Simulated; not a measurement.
# BaSc2C2: what a guessed cell relaxes into, part 3 of 3

Aim: relax a trial structure of BaSc2C2 and see where it ends.

DFT PBE, scalar-relativistic, plane waves, PAW.

### 6 Full relaxation

The end of the coarse run is made exact in the group found at a tolerance of 0.06 Å and reduced to its primitive cell.

Input file input.yaml:

```yaml
crystal:
  lattice:
    - [4.2640908496, 0.0, 0.0]
    - [0.0, 4.2640908496, 0.0]
    - [0.0, 0.0, 6.0564482293]
  atoms:
    - { symbol: Ba, position: [0.0, 0.0, 0.0] }
    - { symbol: Sc, position: [0.5, 0.0, 0.5] }
    - { symbol: Sc, position: [0.0, 0.5, 0.5] }
    - { symbol: C, position: [0.5, 0.5, 0.6311794374] }
    - { symbol: C, position: [0.5, 0.5, 0.3688205626] }
basis:
  ecutwfc: 420
kpoints:
  mp_grid: { grid: [10, 10, 6] }
hamiltonian:
  xc: pbe
scf:
  occupations: { method: gaussian, width: 0.1 }
output:
  forces: true
  stress: true
  eigenvalues: true
relax:
  adjacent_minimum: "off"
  f_tol: 0.01
  max_steps: 80
  cell: { stress_tol: 0.05 }
```

The run is started by

```console
$ dft run input.yaml --threads 1 --pin off --max-ram 2048MiB --backend cpu --events-out ev --progress --plain --runs-dir out
```

Output:

```text
Warning: RAYON_NUM_THREADS=1 ignored (pool sized by the plan → 1); use --threads N
Engine: dft, x86_64-unknown-linux-gnu
Pseudopotentials: kind: paw
Pseudopotential: Ba, paw, valence charge 10, recommended cutoff 420 eV (normal), Ba.paw
Pseudopotential: Sc, paw, valence charge 11, recommended cutoff 420 eV (normal), Sc.paw
Pseudopotential: C, paw, valence charge 4, recommended cutoff 420 eV (normal), C.paw
Functional definition: PBE
  parameter kappa = 0.804
  parameter beta = 0.06672455060314922
  exchange = pbe_x(kappa = kappa, mu = beta*pi^2/3)
  correlation = pbe_c(beta = beta)
Crystal: 5 atoms, lattice volume = 110.121 Å³
Basis set: ecut = 420 eV, 2165 PW (Γ), exchange–correlation on 60×60×90 points (8 copies of the dense FFT grid, shifted against one another)
Bands: 25, of which v1, the nominal top of the filled ones, is band 20 counted from 1 (19 counted from 0)
Symmetry: 16 space group operations
Space group: P4/mmm (ITA 123), of the structure as read, at distance tolerance 4.8e-5 Å
k-points: 84 of 600
Non-local potential: Ba, projectors of the file, l = 0: 3, l = 1: 2, l = 2: 2, l = 3: 2
Non-local potential: Sc, projectors of the file, l = 0: 3, l = 1: 2, l = 2: 3, l = 3: 1
Non-local potential: C, projectors of the file, l = 0: 2, l = 1: 2, l = 2: 1
PAW form: soft (Blöchl's): semilocal exchange-correlation on the pseudo side does not see the compensation charge
PAW one-centre angular grid: Ba, 194 points (default); XC on 64 Gauss nodes
PAW one-centre angular grid: Sc, 590 points (default); XC on 64 Gauss nodes
PAW one-centre angular grid: C, 110 points (default); XC on 64 Gauss nodes
Initial density: superposition of atomic densities (neutral atoms: chi_scale 0, normalization atom), corrected by the library's trained network
Initial wavefunctions: pseudopotential atomic-orbital guess
Functional: x = pbe(κ = 0.804, μ = 0.2195149727645171), c = pbe(β = 0.06672455060314922)
SCF iter   1: F=—  HF=-10722.344268 eV  |F-HF|=—  |Δ(HF+E_count)|=         —  Δρ=7.60e-3  dr2=9.16e-2  ethr=1.77e-3  ⟨swp⟩=6.9  Hψ=11103  notcnv=0
preconditioner: auto → Kerker (q_TF=auto, 2.305 Å⁻¹)  [metal: Δε(μ)=0.032 eV  Ē_g=8.119 eV  σ=0.100 eV  W_gap=0.18  n_scr=20 (ndim 8)  ℏωp=16.6 eV  f_vac=0.000  D(μ)=1.65/eV (n_scr^D=6)]
SCF iter   2: F=—  HF=-10722.336573 eV  |F-HF|=—  |Δ(HF+E_count)|=   7.70e-3  Δρ=3.79e-3  dr2=1.56e-2  ethr=2.29e-4  ⟨swp⟩=2.0  Hψ=3419  notcnv=0  defer=19
SCF iter   3: F=—  HF=-10722.337907 eV  |F-HF|=—  |Δ(HF+E_count)|=   1.33e-3  Δρ=1.82e-3  dr2=6.16e-3  ethr=3.90e-5  ⟨swp⟩=1.0  Hψ=2060  notcnv=0  defer=19
SCF iter   4: F=—  HF=-10722.338867 eV  |F-HF|=—  |Δ(HF+E_count)|=   9.59e-4  Δρ=5.07e-4  dr2=9.10e-4  ethr=1.54e-5  ⟨swp⟩=2.0  Hψ=2650  notcnv=0  defer=19
SCF iter   5: F=—  HF=-10722.339013 eV  |F-HF|=—  |Δ(HF+E_count)|=   1.46e-4  Δρ=2.37e-4  dr2=7.21e-5  ethr=2.27e-6  ⟨swp⟩=2.0  Hψ=2888  notcnv=0  defer=19
SCF iter   6: F=—  HF=-10722.339040 eV  |F-HF|=—  |Δ(HF+E_count)|=   2.70e-5  Δρ=8.54e-5  dr2=1.68e-5  ethr=1.80e-7  ⟨swp⟩=2.1  Hψ=3740  notcnv=0  defer=20
SCF iter   7: F=—  HF=-10722.339047 eV  |F-HF|=—  |Δ(HF+E_count)|=   6.88e-6  Δρ=2.78e-5  dr2=1.64e-6  ethr=4.20e-8  ⟨swp⟩=2.0  Hψ=2642  notcnv=0  defer=20
SCF iter   8: F=—  HF=-10722.339048 eV  |F-HF|=—  |Δ(HF+E_count)|=   1.13e-6  Δρ=9.45e-6  dr2=1.96e-7  ethr=4.10e-9  ⟨swp⟩=2.0  Hψ=2756  notcnv=0  defer=20
SCF iter   9: F=-10722.339048 eV  HF=-10722.339048 eV  |F-HF|=1.66e-8  |Δ(HF+E_count)|=   1.65e-7  Δρ=3.71e-6  dr2=3.80e-8  ethr=2.50e-10  ⟨swp⟩=7.0  Hψ=9466  notcnv=0
SCF 1 converged in 9 iterations: F = -10722.339048 eV  dr2 = 3.80e-8
relax step   1: F+E_penalty+E_count = -10722.33904779 eV  Δ(F+E_penalty+E_count) = +0.000e0 eV  max|allowed force component| = 6.202e-3 eV/Å  Δτ_max = 0.0000 Å  P = +0.181 GPa  Ω = 110.121 Å³  (9 SCF iters, dr2 threshold 1.00e-7 eV, accepted)
Crystal: 5 atoms, lattice volume = 110.476 Å³
Initial density: handed on by an earlier stage of this run
Initial wavefunctions: those handed on with the density
iter 1 solved again at ethr=8.87e-7 eV; its pass at ethr=3.10e-3 eV (dr2=3.55e-4 eV) is discarded
SCF iter   1: F=—  HF=-10722.339083 eV  |F-HF|=—  |Δ(HF+E_count)|=         —  Δρ=3.24e-4  dr2=3.39e-4  ethr=8.87e-7  ⟨swp⟩=2.3  Hψ=11224  notcnv=0
preconditioner: auto → LDOS  [metal: Δε(μ)=0.032 eV  Ē_g=8.061 eV  σ=0.100 eV  W_gap=0.18  n_scr=20 (ndim 8)  ℏωp=16.6 eV  f_vac=0.011  D(μ)=1.79/eV (n_scr^D=6)  β→1.0]
SCF iter   2: F=—  HF=-10722.339105 eV  |F-HF|=—  |Δ(HF+E_count)|=   2.27e-5  Δρ=4.33e-4  dr2=4.18e-4  ethr=8.49e-7  ⟨swp⟩=2.0  Hψ=2780  notcnv=0
SCF iter   3: F=—  HF=-10722.339032 eV  |F-HF|=—  |Δ(HF+E_count)|=   7.39e-5  Δρ=5.32e-5  dr2=5.34e-6  ethr=8.49e-7  ⟨swp⟩=2.0  Hψ=2657  notcnv=0
SCF iter   4: F=—  HF=-10722.339044 eV  |F-HF|=—  |Δ(HF+E_count)|=   1.24e-5  Δρ=1.22e-5  dr2=4.67e-7  ethr=1.33e-8  ⟨swp⟩=2.0  Hψ=3027  notcnv=0
SCF iter   5: F=-10722.339044 eV  HF=-10722.339044 eV  |F-HF|=5.15e-10  |Δ(HF+E_count)|=   1.45e-8  Δρ=3.30e-6  dr2=2.67e-8  ethr=3.38e-10  ⟨swp⟩=5.2  Hψ=8758  notcnv=0
SCF 2 converged in 5 iterations: F = -10722.339044 eV  dr2 = 2.67e-8
relax step   2: F+E_penalty+E_count = -10722.33904396 eV  Δ(F+E_penalty+E_count) = +3.829e-6 eV  max|allowed force component| = 2.465e-2 eV/Å  Δτ_max = 0.0011 Å  P = -0.014 GPa  Ω = 110.476 Å³  energy of the carried Pulay correction = -2.259e-4 eV  (5 SCF iters, dr2 threshold 1.35e-7 eV, accepted)
Crystal: 5 atoms, lattice volume = 110.540 Å³
iter 1 solved again at ethr=1.45e-8 eV; its pass at ethr=3.10e-3 eV (dr2=5.81e-6 eV) is discarded
SCF iter   1: F=—  HF=-10722.339017 eV  |F-HF|=—  |Δ(HF+E_count)|=         —  Δρ=8.01e-5  dr2=5.95e-6  ethr=1.45e-8  ⟨swp⟩=2.2  Hψ=11756  notcnv=0
preconditioner: auto → LDOS  [metal: Δε(μ)=0.031 eV  Ē_g=8.063 eV  σ=0.100 eV  W_gap=0.18  n_scr=20 (ndim 8)  ℏωp=16.6 eV  f_vac=0.011  D(μ)=1.79/eV (n_scr^D=6)  β→1.0]
SCF iter   2: F=—  HF=-10722.339029 eV  |F-HF|=—  |Δ(HF+E_count)|=   1.27e-5  Δρ=2.88e-5  dr2=1.51e-6  ethr=1.45e-8  ⟨swp⟩=2.0  Hψ=2820  notcnv=0
SCF iter   3: F=—  HF=-10722.339029 eV  |F-HF|=—  |Δ(HF+E_count)|=   3.39e-7  Δρ=1.20e-5  dr2=2.92e-7  ethr=3.79e-9  ⟨swp⟩=2.0  Hψ=3228  notcnv=0
SCF iter   4: F=—  HF=-10722.339029 eV  |F-HF|=—  |Δ(HF+E_count)|=   3.97e-8  Δρ=5.13e-6  dr2=5.00e-8  ethr=7.30e-10  ⟨swp⟩=2.0  Hψ=3173  notcnv=0
SCF iter   5: F=-10722.339029 eV  HF=-10722.339029 eV  |F-HF|=2.80e-9  |Δ(HF+E_count)|=   6.80e-9  Δρ=1.39e-6  dr2=6.77e-9  ethr=9.49e-11  ⟨swp⟩=4.0  Hψ=7056  notcnv=0
SCF 3 converged in 5 iterations: F = -10722.339029 eV  dr2 = 6.77e-9
relax step   3: F+E_penalty+E_count = -10722.33902908 eV  Δ(F+E_penalty+E_count) = +1.488e-5 eV  max|allowed force component| = 1.786e-2 eV/Å  Δτ_max = 0.0009 Å  P = -0.018 GPa  Ω = 110.540 Å³  energy of the carried Pulay correction = -2.664e-4 eV  (5 SCF iters, dr2 threshold 3.80e-8 eV, accepted)
Crystal: 5 atoms, lattice volume = 110.572 Å³
iter 1 solved again at ethr=4.76e-8 eV; its pass at ethr=3.10e-3 eV (dr2=1.91e-5 eV) is discarded
SCF iter   1: F=—  HF=-10722.339021 eV  |F-HF|=—  |Δ(HF+E_count)|=         —  Δρ=1.85e-4  dr2=2.38e-5  ethr=4.76e-8  ⟨swp⟩=3.1  Hψ=12170  notcnv=0
preconditioner: auto → LDOS  [metal: Δε(μ)=0.031 eV  Ē_g=8.065 eV  σ=0.100 eV  W_gap=0.17  n_scr=20 (ndim 8)  ℏωp=16.6 eV  f_vac=0.011  D(μ)=1.79/eV (n_scr^D=6)  β→1.0]
SCF iter   2: F=—  HF=-10722.339029 eV  |F-HF|=—  |Δ(HF+E_count)|=   8.19e-6  Δρ=6.55e-5  dr2=7.49e-6  ethr=4.76e-8  ⟨swp⟩=2.0  Hψ=2807  notcnv=0
SCF iter   3: F=—  HF=-10722.339028 eV  |F-HF|=—  |Δ(HF+E_count)|=   1.56e-6  Δρ=3.29e-5  dr2=2.29e-6  ethr=1.87e-8  ⟨swp⟩=2.0  Hψ=2788  notcnv=0
SCF iter   4: F=—  HF=-10722.339027 eV  |F-HF|=—  |Δ(HF+E_count)|=   4.06e-7  Δρ=4.94e-6  dr2=3.57e-8  ethr=5.72e-9  ⟨swp⟩=2.0  Hψ=2942  notcnv=0
SCF iter   5: F=-10722.339027 eV  HF=-10722.339027 eV  |F-HF|=2.49e-10  |Δ(HF+E_count)|=   7.38e-9  Δρ=1.79e-6  dr2=6.16e-9  ethr=4.99e-11  ⟨swp⟩=4.2  Hψ=7595  notcnv=0
SCF 4 converged in 5 iterations: F = -10722.339027 eV  dr2 = 6.16e-9
relax step   4: F+E_penalty+E_count = -10722.33902721 eV  Δ(F+E_penalty+E_count) = +1.865e-6 eV  max|allowed force component| = 4.020e-3 eV/Å  Δτ_max = 0.0014 Å  P = +0.002 GPa  Ω = 110.572 Å³  energy of the carried Pulay correction = -2.871e-4 eV  (5 SCF iters, dr2 threshold 1.99e-8 eV, accepted)
Initial wavefunctions: pseudopotential atomic-orbital guess (no wavefunctions were taken with the density)
iter 1 solved again at ethr=1.68e-6 eV; its pass at ethr=3.10e-3 eV (dr2=6.72e-4 eV) is discarded
SCF iter   1: F=—  HF=-10722.339300 eV  |F-HF|=—  |Δ(HF+E_count)|=         —  Δρ=1.13e-5  dr2=3.29e-8  ethr=1.68e-6  ⟨swp⟩=2.6  Hψ=15949  notcnv=0
eigensolver tolerance schedule: the retry pair's looser diagonalisation over-reported the residual by 20426.72 of it (diagonalisation noise at an unbounded share of the residual, at the tolerance the schedule requests for it); recorded, not acted on — ethr = c·dr2/N_el stays at c = 1.0e-1
preconditioner: auto → LDOS  [metal: Δε(μ)=0.031 eV  Ē_g=8.064 eV  σ=0.100 eV  W_gap=0.17  n_scr=20 (ndim 8)  ℏωp=16.6 eV  f_vac=0.011  D(μ)=1.79/eV (n_scr^D=6)  β→1.0]
SCF iter   2: F=—  HF=-10722.339314 eV  |F-HF|=—  |Δ(HF+E_count)|=   1.44e-5  Δρ=5.19e-6  dr2=6.26e-8  ethr=8.22e-11  ⟨swp⟩=3.4  Hψ=5551  notcnv=0
SCF iter   3: F=—  HF=-10722.339314 eV  |F-HF|=—  |Δ(HF+E_count)|=   7.03e-9  Δρ=2.18e-6  dr2=7.54e-9  ethr=8.22e-11  ⟨swp⟩=2.0  Hψ=2761  notcnv=0
SCF iter   4: F=—  HF=-10722.339314 eV  |F-HF|=—  |Δ(HF+E_count)|=  5.64e-10  Δρ=4.98e-7  dr2=3.40e-10  ethr=1.88e-11  ⟨swp⟩=2.0  Hψ=2776  notcnv=0
SCF iter   5: F=-10722.339314 eV  HF=-10722.339314 eV  |F-HF|=9.09e-12  |Δ(HF+E_count)|=  1.82e-12  Δρ=1.17e-7  dr2=3.27e-11  ethr=1.00e-12  ⟨swp⟩=4.2  Hψ=9044  notcnv=0
SCF 5 converged in 5 iterations: F = -10722.339314 eV  dr2 = 3.27e-11
relax step   5: F+E_penalty+E_count = -10722.33931434 eV  Δ(F+E_penalty+E_count) = -2.871e-4 eV  max|allowed force component| = 4.087e-3 eV/Å  Δτ_max = 0.0000 Å  P = +0.005 GPa  Ω = 110.572 Å³  stress off target by 2.80e-2 GPa  SCF on the basis re-selected at this cell (its energy is not comparable with the rows above)  (5 SCF iters)
basis re-selected at this cell: Δ(F+E_penalty+E_count) = -2.871e-4 eV, ΔP = +0.003 GPa vs the last step (what re-selecting the basis moved, of the pressure what is left beyond the Pulay correction that the steps carried, after the strain that the cell walked since its last selection, with what the two solves' SCF thresholds leave and, on support functions, any second-order correction that the steps lacked; it is no measure of the basis error at this ecutwfc). This SCF's stress stands 2.80e-2 GPa from its target on what of the cell is left free (relax.cell.stress_tol is 5.00e-2 GPa) and its largest allowed force component is 4.09e-3 eV/Å (relax.f_tol is 1.00e-2 eV/Å): within both
SCF converged after 5 iterations
Free energy (F): -10722.339314 eV
Harris-Foulkes:  -10722.339314 eV  (|F-HF|=9.09e-12)
Internal energy: -10722.330348 eV  (E = F + TS)
E sigma→0 (E₀):  -10722.334831 eV
Entropy (-TS):   -0.008967 eV (-1.793 meV/atom)
Fermi energy:    8.917387 eV
--- Per-component energies (eV) ---
  E_band       = -382.238220
  E_kinetic    = 866.766037
  E_local      = -2903.856339  (includes V_loc(G=0)·N_el)
  E_nonlocal   = 274.884743
  E_hartree    = 1086.576450
  E_xc         = -473.357154
  E_vxc        = -513.771776  (∫ρ·V_xc dr)
  E_paw        = -7333.943808  (= ΣΔE_a)
  E_vpaw       = -279.414043  (= ΣTr[D̂ρ^β])
  E_aug_tail   = 0.000033  (compensation charges beyond the density's cutoff)
  E_ewald      = -2239.400310
  E_smearing   = -0.008967  (= −TS)
  E_closure    = -0.000000  (closes the sum)
  Σ components = -10722.339314   (vs F -10722.339314, Δ=0.00e0)
--- Forces (eV/Å), atoms counted from 1 ---
  atom   1  Ba    -0.00000000     0.00000000     0.00000000
  atom   2  Sc    -0.00000000     0.00000000     0.00000000
  atom   3  Sc     0.00000000     0.00000000     0.00000000
  atom   4  C      0.00000000     0.00000000     0.00408726
  atom   5  C      0.00000000     0.00000000    -0.00408726
  max |Σ_I F_I| component: 1.98e-29 eV/Å
--- Stress (GPa, compression-positive) ---
       -0.006404       0.000000       0.000000
        0.000000      -0.006404       0.000000
        0.000000       0.000000       0.027970
  P = ⅓ Tr σ = 0.0051 GPa (0.051 kbar)
--- Band table (eV; the first three rows and the last of 84) ---
  k-point 0: bands = ["-40.2302", "-40.1209", "-19.9499", "-19.0874", "-19.0874", "-18.9419", "-18.8216", "-18.6605", "-18.6605", "-5.0686", "-5.0497", "-5.0497", "-4.7637", "2.5576", "4.6797", "6.5385", "6.5385", "6.8733", "7.2427", "7.2427", "8.7748", "8.8422", "10.4414", "11.0758", "11.0758"]
  k-point 1: bands = ["-40.2302", "-40.1209", "-19.9520", "-19.0874", "-19.0874", "-18.9392", "-18.8216", "-18.6605", "-18.6605", "-5.1199", "-5.0504", "-5.0504", "-4.7142", "2.4459", "4.9342", "6.5170", "6.5170", "6.9930", "7.2938", "7.2938", "8.8467", "8.8712", "10.1134", "11.1368", "11.1368"]
  k-point 2: bands = ["-40.2302", "-40.1209", "-19.9561", "-19.0873", "-19.0873", "-18.9338", "-18.8217", "-18.6605", "-18.6605", "-5.1962", "-5.0519", "-5.0519", "-4.6412", "2.2637", "5.4602", "6.4805", "6.4805", "7.2771", "7.3908", "7.3908", "8.8559", "9.1117", "9.4447", "10.8866", "11.3297"]
  k-point 83: bands = ["-40.1741", "-40.1741", "-19.9022", "-19.2145", "-19.1810", "-18.8792", "-18.8792", "-18.7013", "-18.5177", "-5.3688", "-5.3688", "-4.9792", "-3.4132", "1.7000", "4.0393", "4.0393", "6.7162", "8.1509", "9.0065", "9.0065", "9.2534", "9.2534", "9.9145", "9.9395", "10.4085"]
--- Relaxed structure (4 steps of the walk, 4 accepted, 1 SCFs on fresh bases) ---
  F+E_penalty+E_count = -10722.33931434 eV   max|allowed force component| = 4.087e-3 eV/Å   (the final SCF, on the basis selected at the relaxed cell)
  cell:  # Å, volume = 110.5719 Å³
    - [4.270016896237431, -8.566694965841897e-35, 0.0]
    - [-8.566694965841897e-35, 4.270016896237431, 0.0]
    - [0.0, 0.0, 6.064368926080201]
  atoms:
    - { symbol: Ba, position: [1.2791223217786417e-36, 2.242874829739447e-36, 0.0] }
    - { symbol: Sc, position: [0.5, -3.358798786325643e-36, 0.49999999999999994] }
    - { symbol: Sc, position: [-4.278443628018218e-36, 0.5, 0.49999999999999994] }
    - { symbol: C, position: [0.5, 0.5, 0.630620392023183] }
    - { symbol: C, position: [0.5, 0.5, 0.3693796079768169] }
```

It took 62 s on 1 thread of Intel Xeon Platinum 8488C (Sapphire Rapids), shared host; peak memory 0.58 GiB.

Step by step:

| step | energy from step 1 (eV/cell) | largest force component (eV/Å) | pressure (GPa) | volume (Å³) |
| --- | --- | --- | --- | --- |
| 1 | 0.0000 | 0.0062 | 0.18 | 110.12 |
| 2 | 0.0000 | 0.0246 | -0.01 | 110.48 |
| 3 | 0.0000 | 0.0179 | -0.02 | 110.54 |
| 4 | 0.0000 | 0.0040 | 0.00 | 110.57 |
| 5 | -0.0003 | 0.0041 | 0.01 | 110.57 |

Step 1 is the start. Step 5 repeats the geometry before it on a plane-wave basis chosen anew for that cell, so its energy need not be comparable with the rows above.

|  | before | after | change |
| --- | --- | --- | --- |
| a (Å) | 4.264 | 4.270 | +0.1 % |
| b (Å) | 4.264 | 4.270 | +0.1 % |
| c (Å) | 6.056 | 6.064 | +0.1 % |
| volume (Å³/atom) | 22.02 | 22.11 | +0.4 % |
| shortest distance (Å) | 1.589 | 1.584 | -0.3 % |
| space group (0.01 Å) | P4/mmm | P4/mmm | same |

The run keeps the 16 symmetry operations of the start, so it could not have lowered the symmetry.

### 7 Changing settings: mp_grid.shift [0.5, 0.5, 0.5]

Input file input.yaml:

```yaml
crystal:
  lattice:
    - [4.2700168962, 0.0, 0.0]
    - [0.0, 4.2700168962, 0.0]
    - [0.0, 0.0, 6.0643689261]
  atoms:
    - { symbol: Ba, position: [0.0, 0.0, 0.0] }
    - { symbol: Sc, position: [0.5, 0.0, 0.5] }
    - { symbol: Sc, position: [0.0, 0.5, 0.5] }
    - { symbol: C, position: [0.5, 0.5, 0.630620392] }
    - { symbol: C, position: [0.5, 0.5, 0.369379608] }
basis:
  ecutwfc: 420
kpoints:
  mp_grid: { grid: [10, 10, 6], shift: [0.5, 0.5, 0.5] }
hamiltonian:
  xc: pbe
scf:
  occupations: { method: gaussian, width: 0.1 }
output:
  forces: true
  eigenvalues: true
  stress: true
```

The run is started by

```console
$ dft run input.yaml --threads 1 --pin off --max-ram 2048MiB --backend cpu --events-out ev --progress --plain --runs-dir out
```

Output, shortened:

```text
Warning: RAYON_NUM_THREADS=1 ignored (pool sized by the plan → 1); use --threads N
[...]
[... 5 set-up lines as earlier in the session ...]
[...]
Crystal: 5 atoms, lattice volume = 110.572 Å³
[...]
  atom   2  Sc     0.00000000     0.00000000     0.00000000
  atom   3  Sc     0.00000000     0.00000000     0.00000000
  atom   4  C      0.00000000     0.00000000     0.01668868
  atom   5  C      0.00000000     0.00000000    -0.01668868
[...]
--- Stress (GPa, compression-positive) ---
       -0.034526       0.000000       0.000000
        0.000000      -0.034526       0.000000
        0.000000       0.000000       0.079449
  P = ⅓ Tr σ = 0.0035 GPa (0.035 kbar)
--- Band table (eV; the first three rows and the last of 45) ---
[... band rows left out ...]
[...]
```

Run time: 7.2 s. Hardware: 1 thread of Intel Xeon Platinum 8488C (Sapphire Rapids), shared host; peak memory 0.47 GiB.

```csv
run,ending,energy change,pressure (GPa),gap (eV),force (eV/Å),cycles,time
step 6,converged,0,0.0,0.00,0.00,-,62 s
variant,converged,+0.3 meV/atom,0.0,0.00,0.02,9,7.2 s
```

Changing the k-point mesh leaves the energy as it was (+0.3 meV/atom).

### 8 Summary of results

What follows sums up all 3 parts. Changes of volume or cell count from the first structure of part 1.

| quantity | value |
| --- | --- |
| symmetry at the end (tolerance 0.05 Å) | space group P4/mmm (No. 123) |
| conventional cell | a = 4.270 Å, b = 4.270 Å, c = 6.064 Å, α = 90.00°, β = 90.00°, γ = 90.00° |
| volume | 22.11 Å³/atom |
| energy over the elements | +0.14 eV/atom |
| gap on the mesh | none (metal) |

**Reading.** The space group P4/mmm (No. 123) is kept, and the volume per atom grows by 0.8 % from the first guess. The formation energy is positive, so the separate elements lie lower. No finished test with a distortion of lower symmetry is shown, so the end may be a saddle point. Other magnetic orders were not searched.
